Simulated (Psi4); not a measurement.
# GeH3 (SMILES [GeH3]): UCCSD(T)/def2-TZVPP

What is the vertical doublet–quartet gap of GeH3 at UCCSD(T)/def2-TZVPP? 

The calculation is run with Psi4 1.11.

3 further runs of the same task are left out: 3 set aside as unsound or not needed. Runs told in other sessions of the task aren't counted.

**1. Starting point**

GeH3: 4 atoms, total charge 0, spin state doublet. As SMILES, `[GeH3]`. The coordinates come from a PBE0-D4/def2-TZVP relaxation.

Bond lengths: Ge1–H2 1.539 Å, Ge1–H3 1.539 Å, Ge1–H4 1.539 Å. Angles: H2–Ge1–H3 111.1°, H2–Ge1–H4 111.1°, H3–Ge1–H4 111.1°.

**2. A single-point energy at UCCSD(T)/def2-TZVPP**

Contents of input.dat:

```
memory 2200 MB

molecule geom {
  0 2
  Ge
  H 1 r2
  H 1 r3 2 a3
  H 1 r4 2 a4 3 d4

  r2 = 1.539089
  r3 = 1.539135
  a3 = 111.11836
  r4 = 1.539106
  a4 = 111.11762
  d4 = 124.27885
  units angstrom
  symmetry c1
}

set {
  basis def2-TZVPP
  reference uhf
  puream true
  e_convergence 1e-09
  d_convergence 1e-08
  scf_type pk
  num_frozen_docc 9
  maxiter 100
}

energy("ccsd(t)")
```

Command:

```console
$ psi4 input.dat output.dat -n 1
```

output.dat:

```text
[...]
  Running in c1 symmetry.
[...]
  Nuclear repulsion =   33.632093081797727
[...]
  Multiplicity = 2
[...]
  Nalpha       = 18
  Nbeta        = 17
[...]
    Number of basis functions: 90
[...]
   @UHF iter   1: -2075.78816300510744   -2.88344e+00   3.04600e-02 ADIIS/DIIS
[...]
   @UHF iter  13: -2077.06889122518987    4.54747e-13   3.14268e-09 DIIS
[...]
   @S^2 Observed:                7.548424835E-01
[...]
    Orbital Energies [Eh]
    ---------------------
    Alpha Occupied:
       1A   -405.233936     2A    -52.141586     3A    -46.231310
       4A    -46.228081     5A    -46.228081     6A     -7.186670
       7A     -5.166565     8A     -5.158852     9A     -5.158852
      10A     -1.634819    11A     -1.634081    12A     -1.634080
      13A     -1.630014    14A     -1.630013    15A     -0.736486
      16A     -0.480170    17A     -0.480166    18A     -0.330116
    Alpha Virtual:
      19A      0.143900    20A      0.154952    21A      0.154953
      22A      0.252413    23A      0.286288    24A      0.286289
      25A      0.301886    26A      0.301886    27A      0.415656
[...]
  @UHF Final Energy: -2077.06889122518987
   => Energetics <=
    Nuclear Repulsion Energy =             33.6320930817977271
    One-Electron Energy =               -2963.9917561235497487
    Two-Electron Energy =                 853.2907718165618007
    Total Energy =                      -2077.0688912251898728
  UHF NO Occupations:
  HONO-2 :   16  A 1.9997328
  HONO-1 :   17  A 1.9981769
  HONO-0 :   18  A 1.0000000
  LUNO+0 :   19  A 0.0018231
  LUNO+1 :   20  A 0.0002672
[...]
 Multipole Moments:
 ------------------------------------------------------------------------------------
     Multipole            Electronic (a.u.)      Nuclear  (a.u.)        Total (a.u.)
 ------------------------------------------------------------------------------------
 L = 1.  Multiply by 2.5417464519 to convert [e a0] to [Debye]
 Dipole X            :         -1.2389582            1.2141436           -0.0248146
 Dipole Y            :         -0.6549389            0.6418070           -0.0131318
 Dipole Z            :         -0.4490791            0.4400998           -0.0089793
 Magnitude           :                                                    0.0294760
[...]
      * MP2 total energy                      = -2077.319172549412087
[...]
      * CCSD total energy                     = -2077.335774566901364
[...]
      * CCSD(T) total energy                     = -2077.343755205987691
[...]
```

Run time: 70 s. Hardware: 1 thread of Intel Xeon Platinum 8488C (Sapphire Rapids), shared host; peak memory 0.66 GiB.

**3. The quartet**

Contents of calc.in:

```
memory 2.2 GB

molecule m {
  0 4
  Ge     0.40553523    -0.23791652    -0.47129770
  H      1.99366106     0.20711398     1.92430811
  H     -1.66825022    -2.22212895    -0.00018897
  H     -0.73094607     2.25293149    -1.45282144
  units bohr
  symmetry c1
  no_reorient
  no_com
}

set basis def2-TZVPP
set reference uhf
set puream true
set e_convergence 1e-09
set d_convergence 1e-08
set scf_type pk
set num_frozen_docc 9
set maxiter 100

E = energy("ccsd(t)")
```

Command:

```console
$ psi4 -i calc.in -o calc.out -n 1
```

calc.out:

```text
[...]
  Running in c1 symmetry.
[...]
  Nuclear repulsion =   33.632092844370980
[...]
  Multiplicity = 4
[...]
  Nalpha       = 19
  Nbeta        = 16
[...]
    Number of basis functions: 90
[...]
   @UHF iter   1: -2075.57214943674762   -2.66743e+00   2.99580e-02 ADIIS/DIIS
[...]
   @UHF iter  24: -2076.77491754295079   -2.27374e-11   7.28833e-09 DIIS
[...]
   @S^2 Observed:                3.759704222E+00
[...]
    Orbital Energies [Eh]
    ---------------------
    Alpha Occupied:
       1A   -405.254675     2A    -52.164048     3A    -46.253271
       4A    -46.251025     5A    -46.248311     6A     -7.212568
       7A     -5.191664     8A     -5.186003     9A     -5.178186
      10A     -1.666560    11A     -1.657632    12A     -1.656046
      13A     -1.650041    14A     -1.649757    15A     -0.838383
      16A     -0.621304    17A     -0.510367    18A     -0.369092
      19A     -0.150430
    Alpha Virtual:
      20A      0.123338    21A      0.127195    22A      0.215965
      23A      0.253570    24A      0.262429    25A      0.262832
[...]
  @UHF Final Energy: -2076.77491754295079
   => Energetics <=
    Nuclear Repulsion Energy =             33.6320928443709803
    One-Electron Energy =               -2962.8851218771906133
    Two-Electron Energy =                 852.4781114898687520
    Total Energy =                      -2076.7749175429507886
  UHF NO Occupations:
  HONO-2 :   17  A 1.0000000
  HONO-1 :   18  A 1.0000000
  HONO-0 :   19  A 1.0000000
  LUNO+0 :   20  A 0.0033515
  LUNO+1 :   21  A 0.0012118
[...]
 Multipole Moments:
 ------------------------------------------------------------------------------------
     Multipole            Electronic (a.u.)      Nuclear  (a.u.)        Total (a.u.)
 ------------------------------------------------------------------------------------
 L = 1.  Multiply by 2.5417464519 to convert [e a0] to [Debye]
 Dipole X            :        -12.7460112           12.5715921           -0.1744191
 Dipole Y            :          7.1006807           -7.3754121           -0.2747314
 Dipole Z            :         14.5845661          -14.6102287           -0.0256626
 Magnitude           :                                                    0.3264322
[...]
      * MP2 total energy                      = -2077.014855395961604
[...]
      * CCSD total energy                     = -2077.030703650855230
[...]
      * CCSD(T) total energy                     = -2077.040599518855288
[...]
```

Run time: 91 s. Hardware: 1 thread of Intel Xeon Platinum 8488C (Sapphire Rapids), shared host; peak memory 0.66 GiB.

**4. What came out**

Level: UCCSD(T)/def2-TZVPP, 9 core orbitals frozen.

| quantity | value |
| --- | --- |
| doublet: total energy | -2077.34376 Eh |
| doublet: HOMO energy (Hartree–Fock orbitals) (highest over α and β) | -8.98 eV |
| doublet: LUMO energy (Hartree–Fock orbitals) (lowest over α and β) | 1.09 eV |
| doublet: correlation energy (9 core orbitals frozen) | -274.9 mEh |
| doublet: (T) correction | -7.98 mEh |
| doublet: ⟨S²⟩ of the reference determinant | 0.755 |
| doublet: T1 diagnostic | 0.017 |
| quartet: total energy | -2077.04060 Eh |
| quartet: HOMO energy (Hartree–Fock orbitals) (highest over α and β) | -4.09 eV |
| quartet: LUMO energy (Hartree–Fock orbitals) (lowest over α and β) | -2.77 eV |
| quartet: correlation energy (9 core orbitals frozen) | -265.7 mEh |
| quartet: (T) correction | -9.90 mEh |
| quartet: ⟨S²⟩ of the reference determinant | 3.760 |
| quartet: T1 diagnostic | 0.034 |
| vertical energy of the quartet above the doublet | 8.249 eV |

At this shape the quartet lies 8.25 eV (190 kcal/mol) above the doublet. The triples (doublet) make up 2.9 % of the correlation energy. With no_com the log's rotational constants are taken about the origin, not the centre of mass, so they aren't the molecule's. The triples (quartet) make up 3.7 % of the correlation energy.
